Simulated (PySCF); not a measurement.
# C₄H₈Si: core binding energies at several levels of theory, part 2 of 3

PySCF 2.14.0. Atoms count from 0. The steps go on from the part before.

## (6) Core holes by ΔSCF: PBE, X2C

The job: settings as JSON, then the geometry in Å.

```
{"job": {"kind": "xps", "xc": "PBE"}, "charge": 0, "multiplicity": 1}
Si     1.980693    -0.731732    -0.312809
C      0.238982    -0.531540     0.275255
C     -0.950618    -1.451582     0.188815
C     -0.994980    -0.109222    -0.444453
C     -0.526965     0.688529     0.717162
H      2.482347     0.577931    -0.834605
H      2.019382    -1.748231    -1.410442
H      2.897187    -1.185574     0.777808
H     -0.860552    -2.321088    -0.471895
H     -1.543974    -1.631577     1.097924
H     -1.136956     0.177364    -1.486226
H     -0.069684     1.663070     0.511763
H     -1.093986     0.641784     1.659069
```

Method: delta-SCF UKS PBE, pcX-2 on the ionised atom, pcseg-1 elsewhere, spin-free X2C.

The log of the run:

```text
ground state, core basis on atom 0 (Si), 156 functions
  cycle   1  E = -446.89118715  |g| = 3.89e-01
  cycle   2  E = -446.81440625  |g| = 6.65e-01
  cycle   3  E = -446.93547599  |g| = 5.36e-02
  cycle   4  E = -446.93603101  |g| = 3.11e-02
  cycle   5  E = -446.93624771  |g| = 9.08e-03
  cycle   6  E = -446.93626846  |g| = 3.71e-03
  cycle   7  E = -446.93627069  |g| = 6.17e-04
  cycle   8  E = -446.93627198  |g| = 1.48e-04
  E(ground) = -446.93623510 Eh
hole in Si 1s of atom 0
  cycle   1  E = -378.11740170  |g| = 4.42e+00
  cycle   2  E = -377.62423052  |g| = 2.50e+00
  cycle   3  E = -378.34032428  |g| = 1.17e+00
  cycle   4  E = -379.04607292  |g| = 5.43e-01
  cycle   5  E = -379.17155857  |g| = 2.56e-01
  cycle   6  E = -379.20197597  |g| = 7.12e-02
  cycle   7  E = -379.20420383  |g| = 2.50e-02
  cycle   8  E = -379.20455675  |g| = 4.72e-03
  cycle   9  E = -379.20456800  |g| = 1.61e-03
  cycle  10  E = -379.20456913  |g| = 3.24e-04
  E(ion) = -379.20450174 Eh   <S^2> = 0.7514   hole on atom = 1.000   binding energy = 1843.074 eV
hole in Si 2p of atom 0
  cycle   1  E = -442.70409271  |g| = 1.23e+00
  cycle   2  E = -442.23309216  |g| = 1.38e+00
  cycle   3  E = -442.89615359  |g| = 4.76e-01
  cycle   4  E = -443.01908382  |g| = 1.80e-01
  cycle   5  E = -443.03218573  |g| = 7.97e-02
  cycle   6  E = -443.03511223  |g| = 3.05e-02
  cycle   7  E = -443.03562259  |g| = 3.45e-03
  cycle   8  E = -443.03562828  |g| = 2.11e-03
  cycle   9  E = -443.03563064  |g| = 4.08e-04
  E(ion) = -443.03558374 Eh   <S^2> = 0.7517   hole on atom = 1.002   binding energy = 106.142 eV
  2p3/2 = 105.943 eV   2p1/2 = 106.567 eV
ground state, core basis on atom 1 (C), 145 functions
  cycle   1  E = -446.87193282  |g| = 7.69e-02
  cycle   2  E = -446.87151405  |g| = 4.89e-02
  cycle   3  E = -446.87152450  |g| = 5.01e-02
  cycle   4  E = -446.87214907  |g| = 8.21e-03
  cycle   5  E = -446.87216689  |g| = 1.94e-03
  cycle   6  E = -446.87216821  |g| = 2.10e-04
  E(ground) = -446.87200657 Eh
hole in C 1s of atom 1
  cycle   1  E = -435.64608926  |g| = 1.54e+00
  cycle   2  E = -433.99850350  |g| = 2.43e+00
  cycle   3  E = -436.13837793  |g| = 4.42e-01
  cycle   4  E = -436.19772792  |g| = 2.45e-01
  cycle   5  E = -436.22384968  |g| = 8.82e-02
  cycle   6  E = -436.22767729  |g| = 1.24e-02
  cycle   7  E = -436.22774383  |g| = 5.32e-03
  cycle   8  E = -436.22775650  |g| = 9.33e-04
  cycle   9  E = -436.22775713  |g| = 2.70e-04
  E(ion) = -436.22752624 Eh   <S^2> = 0.7629   hole on atom = 1.000   binding energy = 289.651 eV
ground state, core basis on atom 2 (C), 145 functions
  cycle   1  E = -446.87055120  |g| = 7.56e-02
  cycle   2  E = -446.87019053  |g| = 4.59e-02
  cycle   3  E = -446.87014516  |g| = 4.71e-02
  cycle   4  E = -446.87068969  |g| = 6.32e-03
  cycle   5  E = -446.87069940  |g| = 9.29e-04
  cycle   6  E = -446.87069792  |g| = 1.55e-04
  E(ground) = -446.87074683 Eh
hole in C 1s of atom 2
  cycle   1  E = -435.64359826  |g| = 1.53e+00
  cycle   2  E = -434.39805224  |g| = 2.19e+00
  cycle   3  E = -436.14134754  |g| = 3.77e-01
  cycle   4  E = -436.18806282  |g| = 1.92e-01
  cycle   5  E = -436.20490970  |g| = 7.54e-02
  cycle   6  E = -436.20750244  |g| = 2.01e-02
  cycle   7  E = -436.20770610  |g| = 6.04e-03
  cycle   8  E = -436.20772381  |g| = 1.50e-03
  cycle   9  E = -436.20772538  |g| = 5.23e-04
  cycle  10  E = -436.20772506  |g| = 2.47e-04
  E(ion) = -436.20782484 Eh   <S^2> = 0.7614   hole on atom = 1.000   binding energy = 290.153 eV
ground state, core basis on atom 3 (C), 145 functions
  cycle   1  E = -446.87134664  |g| = 7.40e-02
  cycle   2  E = -446.87113400  |g| = 3.51e-02
  cycle   3  E = -446.87090090  |g| = 4.63e-02
  cycle   4  E = -446.87142701  |g| = 4.65e-03
  cycle   5  E = -446.87143229  |g| = 8.03e-04
  cycle   6  E = -446.87143229  |g| = 6.99e-05
  E(ground) = -446.87143459 Eh
hole in C 1s of atom 3
  cycle   1  E = -435.63699623  |g| = 1.54e+00
  cycle   2  E = -434.13722174  |g| = 2.34e+00
  cycle   3  E = -436.13900530  |g| = 3.94e-01
  cycle   4  E = -436.19745377  |g| = 1.62e-01
  cycle   5  E = -436.20868855  |g| = 6.31e-02
  cycle   6  E = -436.21077800  |g| = 1.30e-02
  cycle   7  E = -436.21085735  |g| = 4.19e-03
  cycle   8  E = -436.21086531  |g| = 1.44e-03
  cycle   9  E = -436.21086752  |g| = 2.83e-04
  E(ion) = -436.21089572 Eh   <S^2> = 0.7625   hole on atom = 1.000   binding energy = 290.088 eV
```

Run time: 26 s. Hardware: 1 thread of Intel Xeon Platinum 8488C, shared host; peak memory 0.52 GiB.

The holes in one table. −ε is the ground-state orbital energy:

```tsv
hole	stands for	environment	ΔSCF (eV; 2p as the shell's mean)	−ε (eV)	⟨S²⟩
Si1s on Si0	Si0	silicon bonded to C, 3 H	1843.07	1783.3	0.751
Si2p on Si0	Si0	silicon bonded to C, 3 H	106.15	93.9	0.752
C1s on C1	C1	three-membered-ring carbon	289.65	269.6	0.763
C1s on C2	C2, C4	three-membered-ring carbon	290.15	269.6	0.761
C1s on C3	C3	three-membered-ring carbon	290.09	269.8	0.763
```

Each hole run stands for the others of its class of like atoms.

With the spin-orbit splitting: Si0 2p3/2 105.94, 2p1/2 106.57 eV. The table gives each 2p level as the mean over the whole 2p shell (two parts 2p3/2, one part 2p1/2), which differs a little from the single hole in the log.

## (7) X-ray photoelectron lines: HF, X2C

Settings changed since step 6:

```diff
@@ -1,2 +1,2 @@
-{"job": {"kind": "xps", "xc": "PBE"}, "charge": 0, "multiplicity": 1}
+{"job": {"kind": "xps", "xc": "HF"}, "charge": 0, "multiplicity": 1}
 Si     1.980693    -0.731732    -0.312809
```

Level: delta-SCF UKS HF, pcX-2 on the ionised atom, pcseg-1 elsewhere, spin-free X2C.

The log of the run:

```text
ground state, core basis on atom 0 (Si), 156 functions
  cycle   1  E = -445.54279820  |g| = 3.82e-01
  cycle   2  E = -445.59926954  |g| = 1.34e-01
  cycle   3  E = -445.60460127  |g| = 5.75e-02
  cycle   4  E = -445.60568894  |g| = 7.75e-03
  cycle   5  E = -445.60570795  |g| = 1.79e-03
  cycle   6  E = -445.60570972  |g| = 4.95e-04
  E(ground) = -445.60570972 Eh
hole in Si 1s of atom 0
  cycle   1  E = -376.66778786  |g| = 4.32e+00
  cycle   2  E = -377.61234847  |g| = 1.01e+00
  cycle   3  E = -377.71417859  |g| = 1.01e-01
  cycle   4  E = -377.71734917  |g| = 3.58e-02
  cycle   5  E = -377.71800633  |g| = 6.67e-03
  cycle   6  E = -377.71805272  |g| = 2.92e-03
  cycle   7  E = -377.71806765  |g| = 1.67e-03
  cycle   8  E = -377.71807459  |g| = 8.54e-04
  cycle   9  E = -377.71807676  |g| = 3.47e-04
  E(ion) = -377.71807676 Eh   <S^2> = 0.7547   hole on atom = 1.000   binding energy = 1847.317 eV
hole in Si 2p of atom 0
  cycle   1  E = -441.38001795  |g| = 1.20e+00
  cycle   2  E = -441.66622740  |g| = 4.03e-01
  cycle   3  E = -441.69875783  |g| = 4.82e-02
  cycle   4  E = -441.69978184  |g| = 2.19e-02
  cycle   5  E = -441.70009127  |g| = 6.51e-03
  cycle   6  E = -441.70016554  |g| = 3.49e-03
  cycle   7  E = -441.70019335  |g| = 1.70e-03
  cycle   8  E = -441.70020071  |g| = 6.91e-04
  cycle   9  E = -441.70020192  |g| = 2.88e-04
  E(ion) = -441.70020192 Eh   <S^2> = 0.7603   hole on atom = 1.002   binding energy = 106.274 eV
  2p3/2 = 106.081 eV   2p1/2 = 106.675 eV
ground state, core basis on atom 1 (C), 145 functions
  cycle   1  E = -445.54450885  |g| = 3.44e-02
  cycle   2  E = -445.54470192  |g| = 8.42e-03
  cycle   3  E = -445.54472016  |g| = 4.31e-03
  cycle   4  E = -445.54472517  |g| = 5.74e-04
  cycle   5  E = -445.54472542  |g| = 1.73e-04
  E(ground) = -445.54472542 Eh
hole in C 1s of atom 1
  cycle   1  E = -434.30811598  |g| = 1.52e+00
  cycle   2  E = -434.56390469  |g| = 9.71e-01
  cycle   3  E = -434.88215824  |g| = 1.40e-01
  cycle   4  E = -434.89092902  |g| = 2.98e-02
  cycle   5  E = -434.89167862  |g| = 1.65e-02
  cycle   6  E = -434.89211625  |g| = 1.01e-02
  cycle   7  E = -434.89243257  |g| = 3.73e-03
  cycle   8  E = -434.89247593  |g| = 1.37e-03
  cycle   9  E = -434.89248058  |g| = 6.59e-04
  cycle  10  E = -434.89248164  |g| = 2.90e-04
  E(ion) = -434.89248164 Eh   <S^2> = 0.7979   hole on atom = 1.000   binding energy = 289.862 eV
ground state, core basis on atom 2 (C), 145 functions
  cycle   1  E = -445.54028761  |g| = 2.99e-02
  cycle   2  E = -445.54040756  |g| = 9.08e-03
  cycle   3  E = -445.54042581  |g| = 3.85e-03
  cycle   4  E = -445.54042966  |g| = 4.25e-04
  E(ground) = -445.54042966 Eh
hole in C 1s of atom 2
  cycle   1  E = -434.28737088  |g| = 1.50e+00
  cycle   2  E = -434.61519668  |g| = 8.34e-01
  cycle   3  E = -434.84505909  |g| = 1.18e-01
  cycle   4  E = -434.85136341  |g| = 2.66e-02
  cycle   5  E = -434.85205413  |g| = 1.63e-02
  cycle   6  E = -434.85252346  |g| = 9.45e-03
  cycle   7  E = -434.85277103  |g| = 3.55e-03
  cycle   8  E = -434.85280230  |g| = 1.33e-03
  cycle   9  E = -434.85280573  |g| = 5.19e-04
  cycle  10  E = -434.85280619  |g| = 2.34e-04
  E(ion) = -434.85280619 Eh   <S^2> = 0.7930   hole on atom = 1.000   binding energy = 290.825 eV
ground state, core basis on atom 3 (C), 145 functions
  cycle   1  E = -445.54222778  |g| = 2.94e-02
  cycle   2  E = -445.54233085  |g| = 5.93e-03
  cycle   3  E = -445.54233905  |g| = 3.07e-03
  cycle   4  E = -445.54234136  |g| = 3.88e-04
  E(ground) = -445.54234136 Eh
hole in C 1s of atom 3
  cycle   1  E = -434.28720219  |g| = 1.51e+00
  cycle   2  E = -434.57183917  |g| = 9.25e-01
  cycle   3  E = -434.85580066  |g| = 1.33e-01
  cycle   4  E = -434.86390984  |g| = 3.11e-02
  cycle   5  E = -434.86472419  |g| = 1.76e-02
  cycle   6  E = -434.86521558  |g| = 1.07e-02
  cycle   7  E = -434.86556322  |g| = 4.28e-03
  cycle   8  E = -434.86562270  |g| = 1.64e-03
  cycle   9  E = -434.86563007  |g| = 7.92e-04
  cycle  10  E = -434.86563171  |g| = 3.89e-04
  E(ion) = -434.86563171 Eh   <S^2> = 0.7999   hole on atom = 1.000   binding energy = 290.528 eV
```

Wall time 21 s (1 thread of Intel Xeon Platinum 8488C, shared host); peak memory 0.47 GiB.

The holes in one table. −ε is the ground-state orbital energy:

```tsv
hole	stands for	environment	ΔSCF (eV; 2p as the shell's mean)	−ε (eV)	⟨S²⟩
Si1s on Si0	Si0	silicon bonded to C, 3 H	1847.32	1875.9	0.755
Si2p on Si0	Si0	silicon bonded to C, 3 H	106.28	115.0	0.760
C1s on C1	C1	three-membered-ring carbon	289.86	305.8	0.798
C1s on C2	C2, C4	three-membered-ring carbon	290.83	306.2	0.793
C1s on C3	C3	three-membered-ring carbon	290.53	306.3	0.800
```

Each hole run stands for the others of its class of like atoms.

With the spin-orbit splitting: Si0 2p3/2 106.08, 2p1/2 106.68 eV. The table gives each 2p level as the mean over the whole 2p shell (two parts 2p3/2, one part 2p1/2), which differs a little from the single hole in the log.

## (8) X-ray photoelectron lines: SCAN, X2C

Settings changed since step 7:

```diff
@@ -1,2 +1,2 @@
-{"job": {"kind": "xps", "xc": "HF"}, "charge": 0, "multiplicity": 1}
+{"job": {"kind": "xps", "basis": "pcX-1"}, "charge": 0, "multiplicity": 1}
 Si     1.980693    -0.731732    -0.312809
```

Level: delta-SCF UKS SCAN, pcX-1 on the ionised atom, pcseg-1 elsewhere, spin-free X2C.

The log of the run:

```text
ground state, core basis on atom 0 (Si), 136 functions
  cycle   1  E = -447.18065759  |g| = 3.83e-01
  cycle   2  E = -447.13376839  |g| = 5.66e-01
  cycle   3  E = -447.22291507  |g| = 4.28e-02
  cycle   4  E = -447.22325566  |g| = 2.44e-02
  cycle   5  E = -447.22339180  |g| = 8.29e-03
  cycle   6  E = -447.22341028  |g| = 2.73e-03
  cycle   7  E = -447.22341174  |g| = 5.54e-04
  cycle   8  E = -447.22341211  |g| = 1.70e-04
  E(ground) = -447.22042362 Eh
hole in Si 1s of atom 0
  cycle   1  E = -378.30219372  |g| = 4.35e+00
  cycle   2  E = -378.36886564  |g| = 2.11e+00
  cycle   3  E = -378.91801056  |g| = 8.43e-01
  cycle   4  E = -379.27546504  |g| = 3.87e-01
  cycle   5  E = -379.35013081  |g| = 1.24e-01
  cycle   6  E = -379.35727832  |g| = 4.14e-02
  cycle   7  E = -379.35801086  |g| = 1.73e-02
  cycle   8  E = -379.35817789  |g| = 2.94e-03
  cycle   9  E = -379.35818168  |g| = 1.76e-03
  cycle  10  E = -379.35818356  |g| = 2.11e-04
  E(ion) = -379.36379470 Eh   <S^2> = 0.7522   hole on atom = 1.000   binding energy = 1846.473 eV
hole in Si 2p of atom 0
  cycle   1  E = -442.95866630  |g| = 1.23e+00
  cycle   2  E = -442.78142348  |g| = 1.11e+00
  cycle   3  E = -443.19753551  |g| = 3.67e-01
  cycle   4  E = -443.27217733  |g| = 1.27e-01
  cycle   5  E = -443.27936638  |g| = 4.51e-02
  cycle   6  E = -443.28034640  |g| = 1.77e-02
  cycle   7  E = -443.28051448  |g| = 2.95e-03
  cycle   8  E = -443.28051833  |g| = 1.69e-03
  cycle   9  E = -443.28051890  |g| = 2.79e-04
  E(ion) = -443.28906375 Eh   <S^2> = 0.7520   hole on atom = 1.002   binding energy = 106.978 eV
  2p3/2 = 106.780 eV   2p1/2 = 107.400 eV
ground state, core basis on atom 1 (C), 124 functions
  cycle   1  E = -447.12484341  |g| = 4.38e-02
  cycle   2  E = -447.12472350  |g| = 4.79e-02
  cycle   3  E = -447.12529122  |g| = 1.24e-02
  cycle   4  E = -447.12532949  |g| = 3.36e-03
  cycle   5  E = -447.12533489  |g| = 1.60e-03
  cycle   6  E = -447.12533364  |g| = 1.36e-04
  E(ground) = -447.16491021 Eh
hole in C 1s of atom 1
  cycle   1  E = -435.86963294  |g| = 1.53e+00
  cycle   2  E = -434.71761173  |g| = 2.12e+00
  cycle   3  E = -436.37110015  |g| = 4.39e-01
  cycle   4  E = -436.43952942  |g| = 1.83e-01
  cycle   5  E = -436.45377361  |g| = 7.17e-02
  cycle   6  E = -436.45635076  |g| = 1.03e-02
  cycle   7  E = -436.45640341  |g| = 5.60e-03
  cycle   8  E = -436.45642719  |g| = 1.91e-03
  cycle   9  E = -436.45643029  |g| = 8.01e-04
  cycle  10  E = -436.45643135  |g| = 2.57e-04
  E(ion) = -436.49439684 Eh   <S^2> = 0.7735   hole on atom = 1.000   binding energy = 290.359 eV
ground state, core basis on atom 2 (C), 124 functions
  cycle   1  E = -447.12495276  |g| = 4.10e-02
  cycle   2  E = -447.12436483  |g| = 6.17e-02
  cycle   3  E = -447.12530065  |g| = 6.42e-03
  cycle   4  E = -447.12530787  |g| = 4.89e-03
  cycle   5  E = -447.12531257  |g| = 6.98e-04
  cycle   6  E = -447.12531302  |g| = 1.48e-04
  E(ground) = -447.16451126 Eh
hole in C 1s of atom 2
  cycle   1  E = -435.86388365  |g| = 1.51e+00
  cycle   2  E = -435.06512538  |g| = 1.89e+00
  cycle   3  E = -436.37445673  |g| = 3.65e-01
  cycle   4  E = -436.42343206  |g| = 1.31e-01
  cycle   5  E = -436.43130079  |g| = 5.37e-02
  cycle   6  E = -436.43272364  |g| = 1.25e-02
  cycle   7  E = -436.43279982  |g| = 6.43e-03
  cycle   8  E = -436.43282470  |g| = 2.50e-03
  cycle   9  E = -436.43283166  |g| = 8.33e-04
  cycle  10  E = -436.43283101  |g| = 4.41e-04
  E(ion) = -436.47139713 Eh   <S^2> = 0.7704   hole on atom = 1.000   binding energy = 290.974 eV
ground state, core basis on atom 3 (C), 124 functions
  cycle   1  E = -447.12524814  |g| = 4.50e-02
  cycle   2  E = -447.12464945  |g| = 6.45e-02
  cycle   3  E = -447.12568202  |g| = 6.63e-03
  cycle   4  E = -447.12568768  |g| = 4.96e-03
  cycle   5  E = -447.12569303  |g| = 8.09e-04
  cycle   6  E = -447.12569525  |g| = 2.12e-04
  E(ground) = -447.16502825 Eh
hole in C 1s of atom 3
  cycle   1  E = -435.85959782  |g| = 1.52e+00
  cycle   2  E = -434.85604697  |g| = 2.03e+00
  cycle   3  E = -436.36808959  |g| = 3.99e-01
  cycle   4  E = -436.42898102  |g| = 1.38e-01
  cycle   5  E = -436.43602045  |g| = 6.96e-02
  cycle   6  E = -436.43858720  |g| = 1.20e-02
  cycle   7  E = -436.43866793  |g| = 5.10e-03
  cycle   8  E = -436.43868896  |g| = 2.65e-03
  cycle   9  E = -436.43869484  |g| = 9.70e-04
  cycle  10  E = -436.43869678  |g| = 2.50e-04
  E(ion) = -436.47686784 Eh   <S^2> = 0.7740   hole on atom = 1.000   binding energy = 290.840 eV
```

Run time: 30 s. Hardware: 1 thread of Intel Xeon Platinum 8488C, shared host; peak memory 0.42 GiB.

The holes in one table. −ε is the ground-state orbital energy:

```tsv
hole	stands for	environment	ΔSCF (eV; 2p as the shell's mean)	−ε (eV)	⟨S²⟩
Si1s on Si0	Si0	silicon bonded to C, 3 H	1846.47	1793.3	0.752
Si2p on Si0	Si0	silicon bonded to C, 3 H	106.99	96.1	0.752
C1s on C1	C1	three-membered-ring carbon	290.36	273.9	0.774
C1s on C2	C2, C4	three-membered-ring carbon	290.97	274.1	0.770
C1s on C3	C3	three-membered-ring carbon	290.84	274.2	0.774
```

Each hole run stands for the others of its class of like atoms.

With the spin-orbit splitting: Si0 2p3/2 106.78, 2p1/2 107.40 eV. The table gives each 2p level as the mean over the whole 2p shell (two parts 2p3/2, one part 2p1/2), which differs a little from the single hole in the log.

## (9) X-ray photoelectron lines: SCAN, X2C

Settings changed since step 8:

```diff
@@ -1,2 +1,2 @@
-{"job": {"kind": "xps", "basis": "pcX-1"}, "charge": 0, "multiplicity": 1}
+{"job": {"kind": "xps", "basis": "def2-TZVP"}, "charge": 0, "multiplicity": 1}
 Si     1.980693    -0.731732    -0.312809
```

Level: delta-SCF UKS SCAN, def2-TZVP on the ionised atom, pcseg-1 elsewhere, spin-free X2C.

The log of the run:

```text
ground state, core basis on atom 0 (Si), 133 functions
  cycle   1  E = -447.12586992  |g| = 3.84e-01
  cycle   2  E = -447.07776003  |g| = 5.70e-01
  cycle   3  E = -447.16818312  |g| = 4.60e-02
  cycle   4  E = -447.16860648  |g| = 2.40e-02
  cycle   5  E = -447.16873849  |g| = 8.43e-03
  cycle   6  E = -447.16875619  |g| = 2.91e-03
  cycle   7  E = -447.16875954  |g| = 6.43e-04
  cycle   8  E = -447.16875844  |g| = 2.06e-04
  E(ground) = -447.16663455 Eh
hole in Si 1s of atom 0
  cycle   1  E = -378.22817832  |g| = 2.95e+00
  cycle   2  E = -378.12747218  |g| = 1.78e+00
  cycle   3  E = -378.75068620  |g| = 7.89e-01
  cycle   4  E = -379.12564554  |g| = 2.73e-01
  cycle   5  E = -379.15680121  |g| = 1.20e-01
  cycle   6  E = -379.16405859  |g| = 3.60e-02
  cycle   7  E = -379.16471691  |g| = 7.99e-03
  cycle   8  E = -379.16474970  |g| = 2.93e-03
  cycle   9  E = -379.16475478  |g| = 9.68e-04
  cycle  10  E = -379.16475522  |g| = 2.59e-04
  E(ion) = -379.17085124 Eh   <S^2> = 0.7520   hole on atom = 1.000   binding energy = 1850.260 eV
hole in Si 2p of atom 0
  cycle   1  E = -442.90307129  |g| = 1.18e+00
  cycle   2  E = -442.65181431  |g| = 1.09e+00
  cycle   3  E = -443.11080094  |g| = 4.19e-01
  cycle   4  E = -443.21256799  |g| = 1.27e-01
  cycle   5  E = -443.21958896  |g| = 4.94e-02
  cycle   6  E = -443.22072612  |g| = 2.08e-02
  cycle   7  E = -443.22096281  |g| = 2.66e-03
  cycle   8  E = -443.22096646  |g| = 1.78e-03
  cycle   9  E = -443.22096649  |g| = 3.35e-04
  E(ion) = -443.23139090 Eh   <S^2> = 0.7519   hole on atom = 1.003   binding energy = 107.083 eV
  2p3/2 = 106.888 eV   2p1/2 = 107.499 eV
ground state, core basis on atom 1 (C), 131 functions
  cycle   1  E = -447.14670319  |g| = 2.37e-02
  cycle   2  E = -447.14674540  |g| = 1.98e-02
  cycle   3  E = -447.14685257  |g| = 5.24e-03
  cycle   4  E = -447.14685943  |g| = 1.94e-03
  cycle   5  E = -447.14685920  |g| = 6.04e-04
  cycle   6  E = -447.14685864  |g| = 1.98e-04
  E(ground) = -447.18699140 Eh
hole in C 1s of atom 1
  cycle   1  E = -435.88998702  |g| = 1.49e+00
  cycle   2  E = -434.75222050  |g| = 2.00e+00
  cycle   3  E = -436.34620341  |g| = 4.99e-01
  cycle   4  E = -436.44532627  |g| = 1.80e-01
  cycle   5  E = -436.45955283  |g| = 7.49e-02
  cycle   6  E = -436.46238817  |g| = 1.18e-02
  cycle   7  E = -436.46246004  |g| = 5.52e-03
  cycle   8  E = -436.46248552  |g| = 2.35e-03
  cycle   9  E = -436.46249016  |g| = 9.08e-04
  cycle  10  E = -436.46249207  |g| = 3.47e-04
  E(ion) = -436.50062038 Eh   <S^2> = 0.7732   hole on atom = 1.000   binding energy = 290.791 eV
ground state, core basis on atom 2 (C), 131 functions
  cycle   1  E = -447.14525666  |g| = 1.60e-02
  cycle   2  E = -447.14520154  |g| = 2.11e-02
  cycle   3  E = -447.14531114  |g| = 3.77e-03
  cycle   4  E = -447.14531613  |g| = 2.12e-03
  cycle   5  E = -447.14531600  |g| = 4.52e-04
  E(ground) = -447.18503198 Eh
hole in C 1s of atom 2
  cycle   1  E = -435.88374696  |g| = 1.47e+00
  cycle   2  E = -435.10486940  |g| = 1.77e+00
  cycle   3  E = -436.35933110  |g| = 4.13e-01
  cycle   4  E = -436.42951208  |g| = 1.31e-01
  cycle   5  E = -436.43794814  |g| = 5.08e-02
  cycle   6  E = -436.43923329  |g| = 1.28e-02
  cycle   7  E = -436.43931507  |g| = 6.41e-03
  cycle   8  E = -436.43934043  |g| = 2.82e-03
  cycle   9  E = -436.43934780  |g| = 7.62e-04
  cycle  10  E = -436.43934873  |g| = 3.80e-04
  E(ion) = -436.47801589 Eh   <S^2> = 0.7695   hole on atom = 1.000   binding energy = 291.353 eV
ground state, core basis on atom 3 (C), 131 functions
  cycle   1  E = -447.14617438  |g| = 2.10e-02
  cycle   2  E = -447.14608688  |g| = 2.74e-02
  cycle   3  E = -447.14627647  |g| = 3.60e-03
  cycle   4  E = -447.14628008  |g| = 2.01e-03
  cycle   5  E = -447.14628124  |g| = 6.51e-04
  cycle   6  E = -447.14628064  |g| = 1.19e-04
  E(ground) = -447.18625292 Eh
hole in C 1s of atom 3
  cycle   1  E = -435.87933066  |g| = 1.48e+00
  cycle   2  E = -434.88279751  |g| = 1.91e+00
  cycle   3  E = -436.34725975  |g| = 4.55e-01
  cycle   4  E = -436.43398205  |g| = 1.41e-01
  cycle   5  E = -436.44149447  |g| = 7.83e-02
  cycle   6  E = -436.44472632  |g| = 1.33e-02
  cycle   7  E = -436.44482918  |g| = 5.32e-03
  cycle   8  E = -436.44485442  |g| = 3.14e-03
  cycle   9  E = -436.44486248  |g| = 9.74e-04
  cycle  10  E = -436.44486398  |g| = 3.53e-04
  E(ion) = -436.48318366 Eh   <S^2> = 0.7738   hole on atom = 1.000   binding energy = 291.245 eV
```

Run time: 32 s. Hardware: 1 thread of Intel Xeon Platinum 8488C, shared host; peak memory 0.44 GiB.

Binding energies by hole, beside the orbital energy of the ground state; the difference holds orbital relaxation and, for a density functional, its self-interaction error:

```tsv
hole	stands for	environment	ΔSCF (eV; 2p as the shell's mean)	−ε (eV)	⟨S²⟩
Si1s on Si0	Si0	silicon bonded to C, 3 H	1850.26	1794.2	0.752
Si2p on Si0	Si0	silicon bonded to C, 3 H	107.09	96.2	0.752
C1s on C1	C1	three-membered-ring carbon	290.79	273.9	0.773
C1s on C2	C2, C4	three-membered-ring carbon	291.35	274.1	0.770
C1s on C3	C3	three-membered-ring carbon	291.25	274.2	0.774
```

Each hole run stands for the others of its class of like atoms.

With the spin-orbit splitting: Si0 2p3/2 106.89, 2p1/2 107.50 eV. The table gives each 2p level as the mean over the whole 2p shell (two parts 2p3/2, one part 2p1/2), which differs a little from the single hole in the log.

(Continued in part 3 of 3.)
